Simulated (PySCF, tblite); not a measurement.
**C₄H₉FGeSi: geometry, infrared bands and NMR shifts**

Aim: predict the infrared bands and NMR shifts of C₄H₉FGeSi (`[CH3][GeH2][C]1=C[C@H](F)[SiH2]1`).

The runs use tblite 0.8.0 and PySCF 2.14.0, with density-fitted response routines of our own; the level of theory stands in each step. All values are computed, except where a source is named. Atoms are numbered from 0 throughout.

## Step 1: The starting structure

16 atoms, charge 0, multiplicity 1; geometry from: force field or distance geometry start.

Bonds of the start (Å): C0–Ge1 1.93, Ge1–C2 1.93, C2–C3 1.33, C3–C4 1.46, C4–F5 1.40, C4–Si6 1.81, Si6–C2 1.83, C0–H7 1.12, C0–H8 1.11, C0–H9 1.10, Ge1–H10 1.53, Ge1–H11 1.56, C3–H12 1.10, C4–H13 1.13, Si6–H14 1.47, Si6–H15 1.46.

## Step 2: Geometry optimisation with GFN2-xTB

What the job is given:

```
{"job": {"kind": "relax", "xc": "GFN2-xTB", "basis": "xTB"}, "charge": 0, "multiplicity": 1}
C      2.758600     0.305500    -0.334400
Ge     1.360300    -0.945300     0.097900
C     -0.389800    -0.128900     0.087000
C     -0.790600     1.136700     0.066000
C     -2.236300     0.934500     0.065400
F     -2.887000     1.404000     1.210500
Si    -2.060500    -0.871900     0.062700
H      3.198500    -0.035400    -1.307300
H      3.567500     0.240900     0.426100
H      2.388100     1.336800    -0.445400
H      1.491700    -1.593900     1.482600
H      1.331300    -2.060900    -0.988700
H     -0.191500     2.053900     0.088600
H     -2.723000     1.392200    -0.842100
H     -2.459100    -1.574400     1.291000
H     -2.365900    -1.584900    -1.168800
```

Command:

```bash
$ OMP_NUM_THREADS=1 python probes_run.py task.json out
```

One launch serves the whole session: the jobs run in the order shown.

Output:

```text
step      E/eV     max force
  0    -583.23011    4.122
  1    -583.53329    1.153
  2    -583.58483    0.747
  3    -583.64589    0.509
  4    -583.67717    0.394
  5    -583.70048    0.296
  6    -583.71853    0.477
  7    -583.73511    0.408
  8    -583.74532    0.293
  9    -583.75284    0.272
 10    -583.75926    0.223
 11    -583.76406    0.225
 12    -583.76685    0.114
 13    -583.76875    0.111
 14    -583.77083    0.139
 15    -583.77378    0.229
 16    -583.77735    0.233
 17    -583.78069    0.140
 18    -583.78332    0.125
 19    -583.78534    0.122
 20    -583.78682    0.099
 21    -583.78786    0.075
 22    -583.78858    0.066
 23    -583.78926    0.077
 24    -583.79006    0.106
 25    -583.79091    0.096
 26    -583.79158    0.049
 27    -583.79196    0.044
 28    -583.79220    0.035
 29    -583.79241    0.042
 30    -583.79262    0.034
 31    -583.79281    0.033
 32    -583.79301    0.038
 33    -583.79324    0.051
 34    -583.79357    0.062
 35    -583.79398    0.059
 36    -583.79439    0.051
 37    -583.79475    0.044
 38    -583.79510    0.045
 39    -583.79550    0.052
 40    -583.79592    0.054
 41    -583.79626    0.052
 42    -583.79650    0.049
 43    -583.79671    0.045
 44    -583.79699    0.044
 45    -583.79733    0.046
 46    -583.79766    0.048
 47    -583.79793    0.048
 48    -583.79815    0.040
 49    -583.79836    0.035
 50    -583.79859    0.043
 51    -583.79881    0.032
 52    -583.79901    0.033
 53    -583.79923    0.035
 54    -583.79947    0.046
 55    -583.79970    0.046
 56    -583.79985    0.027
 57    -583.79993    0.024
 58    -583.80004    0.034
 59    -583.80023    0.044
 60    -583.80048    0.054
 61    -583.80072    0.040
 62    -583.80089    0.036
 63    -583.80103    0.035
 64    -583.80123    0.046
 65    -583.80160    0.068
 66    -583.80213    0.087
 67    -583.80271    0.073
 68    -583.80323    0.065
 69    -583.80355    0.113
 70    -583.80406    0.075
 71    -583.80453    0.057
 72    -583.80539    0.076
 73    -583.80568    0.060
 74    -583.80622    0.061
 75    -583.80549    0.327
 76    -583.80841    0.101
 77    -583.80972    0.080
 78    -583.79653    0.682
 79    -583.81079    0.074
 80    -583.81157    0.070
 81    -583.79814    0.662
 82    -583.81310    0.064
 83    -583.81414    0.067
 84    -583.80453    0.591
 85    -583.81623    0.066
 86    -583.81744    0.076
 87    -583.81730    0.377
 88    -583.82057    0.114
 89    -583.82171    0.118
 90    -583.82551    0.217
 91    -583.82735    0.111
 92    -583.82910    0.075
 93    -583.83050    0.074
 94    -583.83206    0.067
 95    -583.83293    0.067
 96    -583.83387    0.107
 97    -583.83471    0.078
 98    -583.83549    0.108
 99    -583.83644    0.078
100    -583.83729    0.119
101    -583.83801    0.061
102    -583.83859    0.051
103    -583.83901    0.035
104    -583.83921    0.030
105    -583.83952    0.032
106    -583.83976    0.036
107    -583.84001    0.033
108    -583.84020    0.030
109    -583.84037    0.037
110    -583.84050    0.041
111    -583.84062    0.032
112    -583.84075    0.024
113    -583.84090    0.024
114    -583.84107    0.028
115    -583.84122    0.028
116    -583.84130    0.023
117    -583.84137    0.022
118    -583.84145    0.019
119    -583.84156    0.024
120    -583.84166    0.021
121    -583.84172    0.017
122    -583.84175    0.015
123    -583.84178    0.015
124    -583.84183    0.016
125    -583.84190    0.025
126    -583.84199    0.033
127    -583.84209    0.032
128    -583.84218    0.019
129    -583.84225    0.015
130    -583.84229    0.014
131    -583.84233    0.016
132    -583.84238    0.013
133    -583.84243    0.013
134    -583.84248    0.011
135    -583.84251    0.016
136    -583.84253    0.012
137    -583.84255    0.014
138    -583.84258    0.014
139    -583.84262    0.011
140    -583.84265    0.014
141    -583.84268    0.012
142    -583.84270    0.011
143    -583.84271    0.009
```

Along the way: (not every step is listed)

| step | energy from step 0 (eV) | largest force (eV/Å) |
| --- | --- | --- |
| 0 | 0.0000 | 4.1223 |
| 1 | -0.3032 | 1.1530 |
| 2 | -0.3547 | 0.7474 |
| 3 | -0.4158 | 0.5087 |
| 4 | -0.4471 | 0.3935 |
| 5 | -0.4704 | 0.2963 |
| 6 | -0.4884 | 0.4769 |
| 7 | -0.5050 | 0.4078 |
| 8 | -0.5152 | 0.2929 |
| 21 | -0.5578 | 0.0751 |
| 34 | -0.5635 | 0.0622 |
| 47 | -0.5678 | 0.0483 |
| 60 | -0.5704 | 0.0537 |
| 73 | -0.5756 | 0.0600 |
| 86 | -0.5873 | 0.0763 |
| 99 | -0.6063 | 0.0779 |
| 112 | -0.6106 | 0.0237 |
| 125 | -0.6118 | 0.0255 |
| 138 | -0.6125 | 0.0145 |
| 139 | -0.6125 | 0.0114 |
| 140 | -0.6125 | 0.0137 |
| 141 | -0.6126 | 0.0117 |
| 142 | -0.6126 | 0.0110 |
| 143 | -0.6126 | 0.0086 |

Close pairs (by a distance rule), those that changed most:

| bond | before (Å) | after (Å) | change (Å) |
| --- | --- | --- | --- |
| C4–Si6 | 1.815 | 1.946 | +0.131 |
| C2–Si6 | 1.829 | 1.902 | +0.073 |
| Ge1–H11 | 1.558 | 1.507 | -0.051 |
| C3–C4 | 1.460 | 1.503 | +0.043 |
| C0–Ge1 | 1.925 | 1.967 | +0.042 |
| C0–H7 | 1.121 | 1.087 | -0.034 |
| C4–H13 | 1.127 | 1.095 | -0.032 |
| Ge1–H10 | 1.535 | 1.506 | -0.029 |

The final coordinates are the input of the step that follows.

## Step 3: Harmonic vibrations with GFN2-xTB

What the job is given:

```
{"job": {"kind": "ir", "xc": "GFN2-xTB", "basis": "xTB"}, "charge": 0, "multiplicity": 1}
C      2.771451     0.386367    -0.235473
Ge     1.431778    -1.012493     0.106633
C     -0.383543    -0.305172     0.068073
C     -0.751687     0.979782    -0.045929
C     -2.253337     0.967369    -0.103438
F     -2.853484     1.712341     0.904843
Si    -2.167391    -0.960799     0.144977
H      2.581818     0.865278    -1.192911
H      3.774599    -0.030787    -0.256144
H      2.735614     1.147475     0.539845
H      1.672804    -1.677939     1.435582
H      1.532505    -2.113156    -0.917248
H     -0.135381     1.865837    -0.091980
H     -2.661633     1.365940    -1.038217
H     -2.645137    -1.414875     1.445173
H     -2.656578    -1.766225    -0.972747
```

Output:

```text
mode    cm-1     km/mol
  1      29.0      1.45
  2      82.4      2.63
  3      88.5      0.42
  4     127.0      0.12
  5     187.6      2.79
  6     226.9      1.87
  7     249.4      4.74
  8     291.5     13.56
  9     385.9      6.80
 10     422.8     33.42
 11     459.2     19.09
 12     525.9     61.77
 13     580.3     39.88
 14     589.9     50.16
 15     600.3    143.73
 16     612.6     76.19
 17     649.8    123.77
 18     669.5    140.92
 19     749.5    236.20
 20     800.5    244.96
 21     817.6     58.30
 22     826.9     14.82
 23     853.8    192.39
 24     913.4     66.22
 25     993.7     39.14
 26    1048.0     63.31
 27    1125.7      4.25
 28    1188.7      8.48
 29    1274.2     22.13
 30    1323.3      5.23
 31    1458.4      0.22
 32    1459.0      0.15
 33    1584.1      9.44
 34    1937.5    303.81
 35    1989.9    485.85
 36    2266.7    334.77
 37    2307.9    280.17
 38    2904.9     55.59
 39    3013.1     24.09
 40    3014.7     22.40
 41    3019.0     18.71
 42    3052.6     45.33
```

The strongest bands and the atoms that carry them (share of the mass-weighted mode):

| cm⁻¹ | km/mol | atoms |
| --- | --- | --- |
| 600 | 143.7 | H14 40 %, H15 33 % |
| 750 | 236.2 | H14 44 %, H15 43 % |
| 800 | 245.0 | H8 37 %, C0 15 %, H7 12 %, H9 11 % |
| 854 | 192.4 | H10 47 %, H11 47 % |
| 1938 | 303.8 | H11 55 %, H10 44 % |
| 1990 | 485.9 | H10 54 %, H11 44 % |
| 2267 | 334.8 | H15 97 % |
| 2308 | 280.2 | H14 97 % |

## Step 4: NMR shieldings: PBE0/pcSseg-1

Settings changed since step 3:

```diff
@@ -1,2 +1,2 @@
-{"job": {"kind": "ir", "xc": "GFN2-xTB", "basis": "xTB"}, "charge": 0, "multiplicity": 1}
+{"job": {"kind": "nmr", "xc": "PBE0", "basis": "pcSseg-1"}, "charge": 0, "multiplicity": 1}
 C      2.771451     0.386367    -0.235473
```

Level: GIAO PBE0/pcSseg-1 NMR shielding, non-relativistic, gas phase.

Output:

```text
coarse grid: 62096 points
cycle   1  E = -2623.0930217835  dE = -2.401e-02  |g| = 9.984e-01  |ddm| = 3.715e+00
cycle   2  E = -2623.0364367249  dE =  5.659e-02  |g| = 1.112e+00  |ddm| = 1.195e+00
cycle   3  E = -2623.1910565163  dE = -1.546e-01  |g| = 1.211e-01  |ddm| = 7.729e-01
cycle   4  E = -2623.1930407455  dE = -1.984e-03  |g| = 5.627e-02  |ddm| = 9.882e-02
cycle   5  E = -2623.1934783629  dE = -4.376e-04  |g| = 1.016e-02  |ddm| = 4.094e-02
cycle   6  E = -2623.1935012105  dE = -2.285e-05  |g| = 4.810e-03  |ddm| = 1.375e-02
cycle   7  E = -2623.1935064734  dE = -5.263e-06  |g| = 8.821e-04  |ddm| = 4.141e-03
final grid: 129752 points
cycle   8  E = -2623.1935086284  dE =  2.406e-07  |g| = 1.391e-03  |ddm| = 2.366e-03
cycle   9  E = -2623.1935077045  dE =  9.238e-07  |g| = 2.381e-03  |ddm| = 3.197e-03
cycle  10  E = -2623.1935091008  dE = -1.396e-06  |g| = 1.877e-04  |ddm| = 2.037e-03
cycle  11  E = -2623.1935091106  dE = -9.753e-09  |g| = 3.210e-05  |ddm| = 2.045e-04
cycle  12  E = -2623.1935091108  dE = -1.846e-10  |g| = 7.238e-06  |ddm| = 2.703e-05
converged SCF energy = -2623.1935091108

GIAO shielding tensors (ppm)
atom      isotropic    diamagn.    paramagn.     s11        s22        s33       span
  0 C      195.225     250.868     -55.642    192.684    195.527    197.465      4.782
  1 Ge    1499.166    2754.709   -1255.543   1396.274   1486.523   1614.701    218.427
  2 C       23.792     261.868    -238.076    -82.291    -10.322    163.990    246.281
  3 C       11.197     256.560    -245.363   -109.406     10.820    132.178    241.585
  4 C       94.358     251.475    -157.117     54.744     83.945    144.386     89.642
  5 F      390.040     470.648     -80.608    345.459    382.803    441.857     96.399
  6 Si     376.216     880.341    -504.124    343.361    356.035    429.254     85.893
  7 H       31.329      31.035       0.294     26.237     28.593     39.157     12.920
  8 H       31.329      27.699       3.630     25.831     27.898     40.257     14.427
  9 H       31.176      30.878       0.298     26.110     28.440     38.978     12.868
 10 H       27.501      29.345      -1.844     21.034     22.736     38.732     17.698
 11 H       27.662      29.429      -1.767     21.038     22.955     38.993     17.955
 12 H       23.838      33.961     -10.123     20.891     22.832     27.791      6.900
 13 H       26.046      29.936      -3.890     22.884     26.337     28.917      6.033
 14 H       26.733      28.829      -2.096     24.520     24.700     30.977      6.457
 15 H       26.541      28.903      -2.362     23.627     24.809     31.188      7.561
```

Run time: 39 s. Hardware: 1 thread of Arm Neoverse V1, shared host; peak memory 1 GiB.

Shifts follow as δ = σ(reference) − σ, with reference shieldings (ppm) from runs at the same level and on the same kind of geometry: 1H TMS 31.72, 13C TMS 186.9, 29Si TMS 349.2, 19F CFCl3 170.9, 73Ge GeMe4 1331. The references are single molecules in the gas phase, so shifts against H2O, NH3, PH3, H3PO4 or CFCl3 are not on the usual liquid scales and can be off by tens of ppm. Atoms listed in one row are averaged.

| atoms | environment | σ (ppm) | δ (ppm) |
| --- | --- | --- | --- |
| C3 | alkene CH | 11.2 | 175.7 |
| C2 | fully substituted alkene carbon | 23.8 | 163.1 |
| C4 | allylic sp3 CH bonded to F and Si | 94.4 | 92.6 |
| C0 | methyl carbon bonded to Ge | 195.2 | -8.3 |
| H12 | hydrogen on an alkene CH | 23.84 | 7.88 |
| H13 | hydrogen on an allylic sp3 CH bonded to F and Si | 26.05 | 5.67 |
| H15 | hydrogen on a silicon bonded to 2 C, in a 4-membered ring | 26.54 | 5.18 |
| H14 | hydrogen on a silicon bonded to 2 C, in a 4-membered ring | 26.73 | 4.98 |
| H10 | hydrogen on a germanium bonded to 2 C | 27.50 | 4.22 |
| H11 | hydrogen on a germanium bonded to 2 C | 27.66 | 4.06 |
| H7, H8, H9 | hydrogen on a methyl carbon bonded to Ge | 31.28 | 0.44 |
| Ge1 | germanium bonded to 2 C, 2 H | 1499 | -168 |
| F5 | fluorine on an sp3 carbon | 390.0 | -219.1 |
| Si6 | silicon bonded to 2 C, 2 H, in a 4-membered ring | 376.2 | -27.1 |

The run also stored atomic charges by several schemes (e):

| atoms | Mulliken | IAO | Hirshfeld | ESP fit |
| --- | --- | --- | --- | --- |
| C0 | -0.56 | -0.68 | -0.20 | -0.69 |
| Ge1 | 0.53 | 0.64 | 0.33 | 0.63 |
| C2 | -0.67 | -0.48 | -0.17 | -0.41 |
| C3 | -0.09 | -0.13 | -0.04 | -0.03 |
| C4 | -0.02 | -0.08 | -0.03 | 0.00 |
| F5 | -0.34 | -0.33 | -0.14 | -0.23 |
| Si6 | 0.69 | 0.73 | 0.34 | 0.40 |

Mayer bond orders: C0–Ge1 1.00, Ge1–C2 0.81, C2–C3 1.76, C3–C4 0.99, C4–F5 0.85, C4–Si6 0.87, Si6–C2 0.92.

Ring of atoms C2, C3, C4, Si6: NICS(0) 3.6, NICS(1) -3.0, NICS(1)zz 2.9 ppm (means of both faces; NICS(1) differs between them: -4.7 and -1.2).

The two faces differ (NICS(1)zz 5.8 and -0.1 ppm).

## Step 5: Outcome

| quantity | value |
| --- | --- |
| strongest single infrared mode (GFN2-xTB) | 1990 cm⁻¹, 486 km/mol |
| zero-point energy (GFN2-xTB) | 66.8 kcal/mol |
| 13C shifts against TMS (PBE0/pcSseg-1) | 175.7, 163.1, 92.6, -8.3 ppm |
| 1H shifts against TMS (PBE0/pcSseg-1, means over atoms taken as alike) | 7.88, 5.67, 5.18, 4.98, 4.22, 4.06, 0.44 ppm |
| 73Ge shifts against GeMe4 (PBE0/pcSseg-1) | -168 ppm |
| 19F shifts against CFCl3 (PBE0/pcSseg-1) | -219.1 ppm |
| 29Si shifts against TMS (PBE0/pcSseg-1) | -27.1 ppm |

In words: Over 143 steps the energy fell by 0.613 eV; of the close pairs, C4–Si6 changed most, 1.815 to 1.946 Å. All 42 modes are real, so the xTB geometry is a minimum. The strongest single mode, at 1990 cm⁻¹, moves mainly H10 and H11. Unscaled tight-binding wavenumbers are off by several per cent, some by more. Its intensities can rank the bands wrongly. H12 (hydrogen on an alkene CH) lies farthest downfield among hydrogen, at 7.88 ppm; olefinic region. Spin-orbit coupling is left out, which matters for shieldings and couplings at and beside the heavy atoms.
